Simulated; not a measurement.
# HfO2 (fluorite type): the dielectric function from several functionals, part 2 of 3

How does HfO2 (fluorite type) absorb light if electrons and holes don't interact? Plan: HSE06 for the gap; optics with PBE on 6×6×6; optics with r2SCAN on 6×6×6; optics with PBE and scissors to the HSE06 gap on 6×6×6; optics with PBE with spin-orbit coupling on 6×6×6.

Plane waves, PAW; no local fields, no excitons; no spin-orbit coupling unless a run is so named.

### 3 Optics, PBE

input.yaml

```yaml
crystal:
  lattice:
    - [0.0, 2.5291823194, 2.5291823194]
    - [2.5291823194, 0.0, 2.5291823194]
    - [2.5291823194, 2.5291823194, 0.0]
  atoms:
    - { symbol: Hf, position: [0.0, 0.0, 0.0] }
    - { symbol: O, position: [0.25, 0.25, 0.25] }
    - { symbol: O, position: [0.75, 0.75, 0.75] }
kpoints:
  mp_grid: { grid: [6, 6, 6] }
hamiltonian:
  xc: pbe
scf:
  occupations: { method: fixed }
output:
  optics:
    e_range: [0, 18]
    de: 0.05
    sigma: 0.1
    bands: { spectra_wanted_up_to: 18 }
```

Started as:

```bash
dft run input.yaml --threads 4 --pin off --max-ram 3686MiB --backend cpu --events-out ev --progress --plain --runs-dir out
```

Standard output:

```text
Warning: RAYON_NUM_THREADS=4 ignored (pool sized by the plan → 4); use --threads N
Engine: dft, aarch64-unknown-linux-gnu
Pseudopotentials: kind: paw
Pseudopotential: Hf, paw, valence charge 26, recommended cutoff 420 eV (normal), Hf.paw
Pseudopotential: O, paw, valence charge 6, recommended cutoff 420 eV (normal), O.paw
Functional definition: PBE
  parameter kappa = 0.804
  parameter beta = 0.06672455060314922
  exchange = pbe_x(kappa = kappa, mu = beta*pi^2/3)
  correlation = pbe_c(beta = beta)
Crystal: 3 atoms, lattice volume = 32.357 Å³
Basis set: ecut = 420 eV, 609 PW (Γ)
Bands: 23, of which v1, the nominal top of the filled ones, is band 19 counted from 1 (18 counted from 0)
Symmetry: 48 space group operations
Space group: Fm-3m (ITA 225), of the structure as read, at distance tolerance 3.2e-5 Å
k-points: 16 of 216
Non-local potential: Hf, projectors of the file, l = 0: 3, l = 1: 2, l = 2: 2, l = 3: 3
Non-local potential: O, projectors of the file, l = 0: 2, l = 1: 2, l = 2: 1
PAW form: soft (Blöchl's): semilocal exchange-correlation on the pseudo side does not see the compensation charge
PAW one-centre angular grid: Hf, 590 points (default); XC on 64 Gauss nodes
PAW one-centre angular grid: O, 110 points (default); XC on 64 Gauss nodes
Initial density: superposition of atomic densities (neutral atoms: chi_scale 0, normalization atom), corrected by the library's trained network
Initial wavefunctions: pseudopotential atomic-orbital guess
Functional: x = pbe(κ = 0.804, μ = 0.2195149727645171), c = pbe(β = 0.06672455060314922)
SCF iter   1: F=—  HF=-16861.395300 eV  |F-HF|=—  |Δ(HF+E_count)|=         —  Δρ=2.46e-3  dr2=1.37e-3  ethr=1.77e-3  ⟨swp⟩=4.1  Hψ=1201  notcnv=0  defer=32
preconditioner: auto → none  [insulator: Δε(μ)=3.820 eV  Ē_g=18.316 eV  n_scr=14 (ndim 8)  ℏωp=39.2 eV  f_vac=0.062  ε∞_Penn≈5.6]
SCF iter   2: F=—  HF=-16861.396260 eV  |F-HF|=—  |Δ(HF+E_count)|=   9.59e-4  Δρ=1.81e-3  dr2=7.08e-4  ethr=3.60e-6  ⟨swp⟩=2.0  Hψ=793  notcnv=0  defer=32
SCF iter   3: F=—  HF=-16861.396215 eV  |F-HF|=—  |Δ(HF+E_count)|=   4.43e-5  Δρ=7.20e-4  dr2=6.71e-5  ethr=1.86e-6  ⟨swp⟩=2.0  Hψ=599  notcnv=0  defer=32
SCF iter   4: F=—  HF=-16861.396403 eV  |F-HF|=—  |Δ(HF+E_count)|=   1.88e-4  Δρ=8.51e-5  dr2=1.71e-6  ethr=1.76e-7  ⟨swp⟩=2.0  Hψ=647  notcnv=0  defer=28
SCF iter   5: F=—  HF=-16861.396397 eV  |F-HF|=—  |Δ(HF+E_count)|=   6.03e-6  Δρ=5.20e-5  dr2=5.95e-7  ethr=4.50e-9  ⟨swp⟩=2.0  Hψ=648  notcnv=0
SCF iter   6: F=—  HF=-16861.396397 eV  |F-HF|=—  |Δ(HF+E_count)|=   9.61e-8  Δρ=2.65e-5  dr2=1.19e-7  ethr=1.56e-9  ⟨swp⟩=2.4  Hψ=516  notcnv=0
SCF iter   7: F=—  HF=-16861.396397 eV  |F-HF|=—  |Δ(HF+E_count)|=   2.27e-8  Δρ=9.53e-6  dr2=2.46e-8  ethr=3.13e-10  ⟨swp⟩=2.0  Hψ=652  notcnv=0
SCF iter   8: F=—  HF=-16861.396397 eV  |F-HF|=—  |Δ(HF+E_count)|=   5.65e-9  Δρ=3.69e-6  dr2=3.59e-9  ethr=6.46e-11  ⟨swp⟩=2.0  Hψ=398  notcnv=0
SCF iter   9: F=—  HF=-16861.396397 eV  |F-HF|=—  |Δ(HF+E_count)|=  9.64e-10  Δρ=4.10e-7  dr2=4.40e-11  ethr=9.43e-12  ⟨swp⟩=2.5  Hψ=628  notcnv=0
SCF iter  10: F=-16861.396397 eV  HF=-16861.396397 eV  |F-HF|=3.64e-12  |Δ(HF+E_count)|=  1.46e-11  Δρ=2.65e-8  dr2=1.86e-13  ethr=1.00e-12  ⟨swp⟩=4.9  Hψ=1307  notcnv=0
SCF 1 converged in 10 iterations: F = -16861.396397 eV  dr2 = 1.86e-13
NSCF: frozen V_eff on 16 k-points
Optics k sum: 0 of 16 k-points
[...]
NSCF: frozen V_eff on 1 k-points
NSCF: frozen V_eff on 1 k-points
output.optics: what the bands over the 36 summed would add to eps1, eps2 and the energy-loss function is held between a lower and an upper bound (8 Lanczos steps). eps1, eps2 and their loss function (loss_summed_bands) are given on every row as the summed bands alone make them. Along an axis, on a row where the two bounds hold the loss function to about 1 % of the greater of itself and 0.5 % of |1/eps|, its cell (loss_completed) is given, with the completed eps1 and eps2 that it is formed of (a cell that is left empty reads nan in the table and null in the record). The two bounds hold it so along every axis on all 361 rows up to 18.000 eV. The run works to bound the rows up to 18.000 eV and no higher ones: a peak of the loss function over that energy may be left empty with no warning. To have the run work for it, set output.optics.bands.spectra_wanted_up_to to a higher energy. perfect_screening_sum, loss_f_sum_n_eff and, beside carriers, perfect_screening_limit are those of loss_summed_bands: over the bounded function the two sums would run over rows that are not all bounded, and lack what the bands left out lay past the top of the energy grid. Bounded is said of the bands left out alone, which are those that the basis at basis.ecutwfc holds: it says nothing of that cutoff, of the k-point mesh, of what the sum inside its cells errs by (eps2_relative_error), of the factors of all_electron_strengths, nor of how far the SCF is converged. The bands left out are taken at the k-points, and what their mean over the points' cells stands off that by is in neither bound: the run's estimate of it, which the test of a row counts in, is 0.12 % of |eps| at the most among the values given; where the mean stood off by over 0.5 % the points' spread read 0.1 to 3 times that
SCF converged after 10 iterations
Free energy (F): -16861.396397 eV
Harris-Foulkes:  -16861.396397 eV  (|F-HF|=3.64e-12)
Internal energy: -16861.396397 eV  (E = F + TS)
E sigma→0 (E₀):  -16861.396397 eV
Fermi energy:    16.200046 eV
--- Per-component energies (eV) ---
  E_band       = 59.430372
  E_kinetic    = 772.957646
  E_local      = -5715.824566  (includes V_loc(G=0)·N_el)
  E_nonlocal   = -1147.135399
  E_hartree    = 2624.969447
  E_xc         = -448.171849
  E_vxc        = -455.391957  (∫ρ·V_xc dr)
  E_paw        = -7242.918360  (= ΣΔE_a)
  E_vpaw       = 1354.880776  (= ΣTr[D̂ρ^β])
  E_aug_tail   = 0.005006  (compensation charges beyond the density's cutoff)
  E_ewald      = -5705.278322
  E_smearing   = -0.000000  (= −TS)
  E_closure    = 0.000000  (closes the sum)
  Σ components = -16861.396397   (vs F -16861.396397, Δ=0.00e0)
--- Band table (eV; the first three rows and the last of 16) ---
  k-point 0: bands = ["-44.8010", "-13.3427", "-13.3427", "-13.3427", "-2.6201", "0.2654", "5.3128", "5.3128", "5.3128", "5.3812", "5.3812", "5.3812", "5.5922", "10.7616", "10.7616", "10.7616", "15.5797", "15.5797", "15.5797", "20.0976", "20.0976", "22.0372", "26.7186"]
  k-point 1: bands = ["-44.7973", "-13.4642", "-13.3560", "-13.3560", "-2.2623", "0.0256", "5.3184", "5.3184", "5.3201", "5.3714", "5.3714", "5.3815", "5.5156", "11.0281", "11.0281", "11.5010", "14.8271", "15.1136", "15.1136", "20.5544", "20.5544", "22.9763", "25.6668"]
  k-point 2: bands = ["-44.7900", "-13.6928", "-13.3822", "-13.3822", "-1.6028", "-0.3068", "5.3246", "5.3246", "5.3406", "5.3596", "5.3596", "5.3820", "5.4204", "11.5615", "11.5615", "12.8636", "13.6317", "14.5084", "14.5084", "20.9208", "20.9208", "23.1035", "25.7554"]
  k-point 15: bands = ["-44.7814", "-13.7418", "-13.5644", "-13.4743", "-0.7647", "-0.5540", "5.3370", "5.3409", "5.3435", "5.3476", "5.3504", "5.3613", "5.3846", "10.2588", "11.7613", "13.1371", "14.0802", "14.7059", "16.0460", "20.6823", "21.5890", "23.0779", "23.7482"]
```

Run time: 4.3 s. Hardware: 4 threads of Arm Neoverse V1, shared host; peak memory 0.53 GiB.

From the head of optics.tsv:

```
# eps_inf(xx yy zz) = 5.475507 5.475507 5.475507
# eps_inf_bands = all
# eps_inf_summed_bands(xx yy zz) = 5.367380 5.367380 5.367380
# eps_inf_completed(xx yy zz) = 5.475507 5.475507 5.475507
# eps2_relative_error = 0.0061
# eps_inf_relative_error = 0.0038
# f_sum_n_eff(xx yy zz) = 18.660249 18.660249 18.660249 of n_electrons = 38.000000
# n_bands = 36
# n_bands_set_by = photon_energy
# valid_up_to_ev = 28.112988
# least_direct_gap_ev = 3.803369e0 at k(fractional) = 0.000000 -0.500000 -0.500000, k_point = 12, channel = 0, bands = 18 19 (counted from 0)
```

The dielectric function from optics.tsv (isotropic), one row in 7 (narrow peaks fall between the rows):

```csv
E (eV),ε₂ xx,ε₁ xx
4.25,0.01,7.79
4.60,1.17,9.51
4.95,3.23,9.17
5.30,4.75,7.69
5.65,3.32,6.87
6.00,3.53,7.12
6.35,4.11,7.69
6.70,4.76,7.73
7.05,5.63,7.34
7.40,6.30,7.93
7.75,8.09,6.64
8.10,9.83,5.32
8.45,9.17,4.23
8.80,10.16,3.26
9.15,9.26,1.24
9.50,9.58,-3.20
9.85,6.57,-3.09
10.20,4.83,-2.34
10.55,3.88,-1.62
10.90,3.71,-1.01
11.25,3.76,-0.83
11.60,3.45,-0.34
11.95,4.01,-1.78
12.30,2.90,-2.09
12.65,1.83,-1.69
13.00,1.41,-1.12
13.35,1.36,-0.78
13.70,1.03,-0.05
14.05,1.28,0.15
14.40,1.60,0.02
14.75,1.55,0.40
15.10,1.52,0.19
15.45,1.76,-0.31
15.80,1.03,-0.02
16.15,0.94,-0.03
16.50,0.44,0.32
16.85,0.63,0.92
17.20,0.80,1.06
17.55,0.92,1.34
17.90,1.77,1.56
```

Tallest peaks of ε₂: 9.8 at 8.15 eV, 10.6 at 8.90 eV, 11.7 at 9.40 eV.

### 4 Optics, r2SCAN

Changes to input.yaml since step 3:

```diff
@@ -12,3 +12,3 @@
 hamiltonian:
-  xc: pbe
+  xc: r2scan
 scf:
@@ -21 +21,5 @@
     bands: { spectra_wanted_up_to: 18 }
+  write_density: true
+  write_potential: true
+  elf: true
+  volumetric_format: npy
```

Started as:

```bash
dft run input.yaml --threads 4 --pin off --max-ram 3686MiB --backend cpu --events-out ev --progress --plain --runs-dir out
```

Standard output:

```text
Warning: RAYON_NUM_THREADS=4 ignored (pool sized by the plan → 4); use --threads N
[... 2 set-up lines as earlier in the session ...]
Pseudopotential: Hf, paw, valence charge 26, recommended cutoff 500 eV (meta_gga), Hf.paw
Pseudopotential: O, paw, valence charge 6, recommended cutoff 500 eV (meta_gga), O.paw
Functional definition: r2SCAN
  parameter k0 = 0.174
  parameter k1 = 0.065
  parameter a1 = 4.9479
  exchange = r2scan_x(k0 = k0, k1 = k1, a1 = a1)
  correlation = r2scan_c
Crystal: 3 atoms, lattice volume = 32.357 Å³
Basis set: ecut = 500 eV, 869 PW (Γ), exchange–correlation on 108×108×108 points (64 copies of the dense FFT grid, shifted against one another)
Bands: 23, of which v1, the nominal top of the filled ones, is band 19 counted from 1 (18 counted from 0)
[... 2 set-up lines as earlier in the session ...]
k-points: 16 of 216
[... 3 set-up lines as earlier in the session ...]
PAW frozen core: Hf, regenerated for the run's functional (the file was generated under x = pbe(κ = 0.804, μ = 0.2195149727645171), c = pbe(β = 0.06672455060314922))
PAW frozen core: O, regenerated for the run's functional (the file was generated under x = pbe(κ = 0.804, μ = 0.2195149727645171), c = pbe(β = 0.06672455060314922))
PAW one-centre angular grid: Hf, 974 points (default); XC on 160 Gauss nodes
PAW one-centre angular grid: O, 302 points (default); XC on 160 Gauss nodes
[... 2 set-up lines as earlier in the session ...]
Functional: x = r2scan, c = r2scan; τ floored in thin density (d = 2e-4 eV/Å³)
SCF iter   1: F=—  HF=-16876.128678 eV  |F-HF|=—  |Δ(HF+E_count)|=         —  Δρ=1.18e-2  dr2=4.09e-2  dr2_τ=2.27e-1  ethr=1.77e-3  ⟨swp⟩=4.0  Hψ=1221  notcnv=0  defer=29
preconditioner: auto → none  [insulator: Δε(μ)=4.468 eV  Ē_g=19.345 eV  n_scr=14 (ndim 8)  ℏωp=39.2 eV  f_vac=0.060  ε∞_Penn≈5.1]
SCF iter   2: F=—  HF=-16876.190272 eV  |F-HF|=—  |Δ(HF+E_count)|=   6.16e-2  Δρ=6.10e-3  dr2=3.60e-3  dr2_τ=2.47e-3  ethr=1.08e-4  ⟨swp⟩=2.0  Hψ=832  notcnv=0  defer=32
SCF iter   3: F=—  HF=-16876.190402 eV  |F-HF|=—  |Δ(HF+E_count)|=   1.30e-4  Δρ=2.49e-3  dr2=9.00e-4  dr2_τ=1.34e-4  ethr=9.47e-6  ⟨swp⟩=2.0  Hψ=639  notcnv=0  defer=32
SCF iter   4: F=—  HF=-16876.190700 eV  |F-HF|=—  |Δ(HF+E_count)|=   2.98e-4  Δρ=1.33e-3  dr2=3.60e-4  dr2_τ=6.32e-5  ethr=2.37e-6  ⟨swp⟩=2.0  Hψ=683  notcnv=0  defer=32
SCF iter   5: F=—  HF=-16876.190582 eV  |F-HF|=—  |Δ(HF+E_count)|=   1.18e-4  Δρ=2.68e-4  dr2=1.99e-5  dr2_τ=1.58e-6  ethr=9.47e-7  ⟨swp⟩=2.0  Hψ=593  notcnv=0  defer=17
SCF iter   6: F=—  HF=-16876.190578 eV  |F-HF|=—  |Δ(HF+E_count)|=   4.08e-6  Δρ=7.74e-5  dr2=1.78e-6  dr2_τ=1.68e-7  ethr=5.24e-8  ⟨swp⟩=2.0  Hψ=604  notcnv=0
SCF iter   7: F=—  HF=-16876.190581 eV  |F-HF|=—  |Δ(HF+E_count)|=   2.90e-6  Δρ=1.29e-5  dr2=3.61e-8  dr2_τ=3.27e-9  ethr=4.68e-9  ⟨swp⟩=2.0  Hψ=521  notcnv=0
SCF iter   8: F=—  HF=-16876.190581 eV  |F-HF|=—  |Δ(HF+E_count)|=   3.73e-9  Δρ=1.55e-6  dr2=3.74e-10  dr2_τ=1.46e-10  ethr=9.50e-11  ⟨swp⟩=2.0  Hψ=648  notcnv=0
SCF iter   9: F=—  HF=-16876.190581 eV  |F-HF|=—  |Δ(HF+E_count)|=  1.02e-10  Δρ=3.70e-7  dr2=3.18e-11  dr2_τ=1.01e-11  ethr=1.00e-12  ⟨swp⟩=2.0  Hψ=672  notcnv=0
SCF iter  10: F=-16876.190581 eV  HF=-16876.190581 eV  |F-HF|=3.64e-12  |Δ(HF+E_count)|=  1.46e-11  Δρ=1.57e-8  dr2=4.06e-14  dr2_τ=1.86e-14  ethr=1.00e-12  ⟨swp⟩=4.1  Hψ=1292  notcnv=0
SCF 1 converged in 10 iterations: F = -16876.190581 eV  dr2 = 4.06e-14
NSCF: frozen V_eff on 16 k-points
Optics k sum: 0 of 16 k-points
[...]
NSCF: frozen V_eff on 1 k-points
NSCF: frozen V_eff on 1 k-points
output.optics: what the bands over the 36 summed would add to eps1, eps2 and the energy-loss function is held between a lower and an upper bound (8 Lanczos steps). eps1, eps2 and their loss function (loss_summed_bands) are given on every row as the summed bands alone make them. Along an axis, on a row where the two bounds hold the loss function to about 1 % of the greater of itself and 0.5 % of |1/eps|, its cell (loss_completed) is given, with the completed eps1 and eps2 that it is formed of (a cell that is left empty reads nan in the table and null in the record). The two bounds hold it so along every axis on all 361 rows up to 18.000 eV. The run works to bound the rows up to 18.000 eV and no higher ones: a peak of the loss function over that energy may be left empty with no warning. To have the run work for it, set output.optics.bands.spectra_wanted_up_to to a higher energy. perfect_screening_sum, loss_f_sum_n_eff and, beside carriers, perfect_screening_limit are those of loss_summed_bands: over the bounded function the two sums would run over rows that are not all bounded, and lack what the bands left out lay past the top of the energy grid. Bounded is said of the bands left out alone, which are those that the basis at basis.ecutwfc holds: it says nothing of that cutoff, of the k-point mesh, of what the sum inside its cells errs by (eps2_relative_error), of the factors of all_electron_strengths, nor of how far the SCF is converged. The bands left out are taken at the k-points, and what their mean over the points' cells stands off that by is in neither bound: the run's estimate of it, which the test of a row counts in, is 0.11 % of |eps| at the most among the values given; where the mean stood off by over 0.5 % the points' spread read 0.1 to 3 times that
SCF converged after 10 iterations
Free energy (F): -16876.190581 eV
Harris-Foulkes:  -16876.190581 eV  (|F-HF|=3.64e-12)
Internal energy: -16876.190581 eV  (E = F + TS)
E sigma→0 (E₀):  -16876.190581 eV
Fermi energy:    15.835389 eV
--- Per-component energies (eV) ---
  E_band       = 30.845670
  E_kinetic    = 774.942414
  E_local      = -5718.031995  (includes V_loc(G=0)·N_el)
  E_nonlocal   = -1152.541743
  E_hartree    = 2626.692330
  E_xc         = -431.126978
  E_vxc        = -505.355001  (∫ρ·V_xc dr)
  E_paw        = -7271.106052  (= ΣΔE_a)
  E_vpaw       = 1350.911297  (= ΣTr[D̂ρ^β])
  E_aug_tail   = 0.002126  (compensation charges beyond the density's cutoff)
  E_vtau       = 27.533914  (kinetic-family band-sum trace: ∫τ·v_τ [+ j·A + Jᵃ·Aᵃ] dr)
  E_ewald      = -5705.278322
  E_core_change = 0.257640  (= ΣΔE_core)
  E_smearing   = -0.000000  (= −TS)
  E_closure    = -0.000000  (closes the sum)
  Σ components = -16876.190581   (vs F -16876.190581, Δ=0.00e0)
--- Band table (eV; the first three rows and the last of 16) ---
  k-point 0: bands = ["-46.7788", "-14.6238", "-14.6238", "-14.6238", "-3.9830", "-1.1218", "4.8528", "4.8528", "4.8528", "4.9234", "4.9234", "4.9234", "5.1118", "10.3073", "10.3073", "10.3073", "15.1873", "15.1873", "15.1873", "20.2557", "20.2557", "22.3051", "26.9490"]
  k-point 1: bands = ["-46.7750", "-14.7493", "-14.6369", "-14.6369", "-3.6243", "-1.3601", "4.8586", "4.8586", "4.8606", "4.9134", "4.9134", "4.9236", "5.0389", "10.5786", "10.5786", "11.0492", "14.4465", "14.7354", "14.7354", "20.6931", "20.6931", "23.2160", "25.8942"]
  k-point 2: bands = ["-46.7674", "-14.9850", "-14.6631", "-14.6631", "-2.9703", "-1.6903", "4.8649", "4.8649", "4.8814", "4.9018", "4.9018", "4.9242", "4.9474", "11.1280", "11.1280", "12.4206", "13.2514", "14.1143", "14.1143", "21.0466", "21.0466", "23.2419", "25.9650"]
  k-point 15: bands = ["-46.7585", "-15.0387", "-14.8501", "-14.7541", "-2.1504", "-1.9361", "4.8697", "4.8779", "4.8846", "4.8896", "4.8928", "4.9035", "4.9255", "9.8370", "11.3196", "12.6894", "13.6735", "14.3286", "15.6726", "20.7956", "21.7257", "23.2616", "23.9218"]
```

Wall time 6.9 s (4 threads of Arm Neoverse V1, shared host); peak memory 0.63 GiB.

optics.tsv begins:

```
# eps_inf(xx yy zz) = 4.973705 4.973705 4.973705
# eps_inf_bands = all
# eps_inf_summed_bands(xx yy zz) = 4.864328 4.864328 4.864328
# eps_inf_completed(xx yy zz) = 4.973705 4.973705 4.973705
# eps2_relative_error = 0.0076
# eps_inf_relative_error = 0.0039
# f_sum_n_eff(xx yy zz) = 19.308190 19.308190 19.308190 of n_electrons = 38.000000
# n_bands = 36
# n_bands_set_by = photon_energy
# valid_up_to_ev = 29.495470
# least_direct_gap_ev = 4.302835e0 at k(fractional) = 0.000000 -0.500000 -0.500000, k_point = 12, channel = 0, bands = 18 19 (counted from 0)
```

The dielectric function from optics.tsv (isotropic), one row in 17 (narrow peaks fall between the rows):

```tsv
E (eV)	ε₂ xx	ε₁ xx
4.75	0.01	7.07
5.60	3.32	8.04
6.45	3.13	6.64
7.30	4.42	7.35
8.15	7.36	7.50
9.00	8.55	4.30
9.85	9.79	1.72
10.70	4.71	-2.20
11.55	3.53	-0.78
12.40	4.37	-0.73
13.25	1.81	-1.68
14.10	0.97	-0.89
14.95	1.04	0.47
15.80	1.56	0.96
16.65	1.30	-0.15
17.50	0.44	0.58
```

Tallest peaks of ε₂: 9.3 at 8.70 eV, 9.9 at 9.45 eV, 11.2 at 9.95 eV.

(Part 2 of 3 ends here.)
